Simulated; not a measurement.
# Mo(CH)F3 (CHF₃Mo): structure and electronic state

What does Mo(CH)F3 (CHF₃Mo) look like as a singlet, and where do its frontier electrons sit?

Method: RKS PBE0-D4/def2-TZVP; program: unnamed code, Gaussian basis.

The runs, in order: relaxation at PBE-D4/def2-SVP; a search for the lowest solution at PBE0-D4/def2-SVP; a single point at PBE0-D4/def2-TZVP.

1 further run of the same task is left out (set aside as unsound or not needed).

## Step 1: Starting geometry

6 atoms, charge 0, spin multiplicity 1.

Atoms are counted from 1 here; the program's logs count them from 0.

Bond lengths: Mo1–C2 1.815 Å, Mo1–F4 1.820 Å, Mo1–F5 1.822 Å, Mo1–F6 1.821 Å, C2–H3 1.069 Å. Angles: C2–Mo1–F4 105.7°, C2–Mo1–F5 105.4°, C2–Mo1–F6 105.3°, F4–Mo1–F5 113.3°, F4–Mo1–F6 112.9°, F5–Mo1–F6 113.3°, Mo1–C2–H3 179.4°.

Formally the metal is d0. Mo takes a core potential in the def2 sets. No spin-orbit coupling is included.

The start is a GFN2-xTB geometry.

## Step 2: Optimising with PBE-D4/def2-SVP

in.yaml

```yaml
crystal:
  periodic: [false, false, false]
  atoms:
    - {symbol: Mo, position_ang: [-0.008400, -0.004980, -0.540580]}
    - {symbol: C, position_ang: [0.016210, 0.014810, 1.274110]}
    - {symbol: H, position_ang: [0.041780, 0.028520, 2.342780]}
    - {symbol: F, position_ang: [1.736740, -0.010030, -1.056940]}
    - {symbol: F, position_ang: [-0.900270, 1.506730, -1.027630]}
    - {symbol: F, position_ang: [-0.886060, -1.535050, -0.991740]}
basis:
  gaussian: {orbitals: def2-SVP}
hamiltonian: {xc: pbe, dispersion: d4}
scf: {omitted_lower_state_checks: [starts]}
output: {orbitals: {seedname: orbitals}}
relax: {f_tol: 0.02, max_steps: 100}
```

Run with:

```bash
$ dft run in.yaml --threads 4 --pin off --events-out ev --progress --plain --max-ram 3916MiB
```

After this run come: Searching for the lowest solution, PBE0-D4/def2-SVP; Single point, PBE0-D4/def2-TZVP.

Before running them: what should the planned runs give, taken together? Wanted: point group; near neighbours of the metal; HOMO, LUMO at PBE0-D4/def2-TZVP; charge on the metal; dipole at PBE-D4/def2-SVP.

As calculated:

```
                                         quantity                             value
                                      point group                               C3v
                     near neighbours of the metal  C 1.72, F 1.86, F 1.86, F 1.86 Å
                  HOMO, LUMO at PBE0-D4/def2-TZVP                   -8.30, -2.62 eV
charge on the metal (Mulliken, PBE0-D4/def2-TZVP)                           +1.39 e
                        dipole at PBE-D4/def2-SVP                            0.54 D
```

What this shows: The molecule keeps its bonding pattern by the stored test; the atoms moved 0.06 Å (rms). The metal has 4 near neighbours by the distance rule, from 1.72 to 1.86 Å. The Mulliken charge of the metal, +1.39 e, depends on the basis and isn't its oxidation state. No usable vibrations, so a minimum isn't proven. Whether this spin is the lowest isn't tested here.

Time and hardware: one of the runs behind this, the PBE-D4/def2-SVP relaxation (6 atoms in its input), took 3.3 s on 4 threads of Arm Neoverse V2. The host was shared, and the program was a development build.
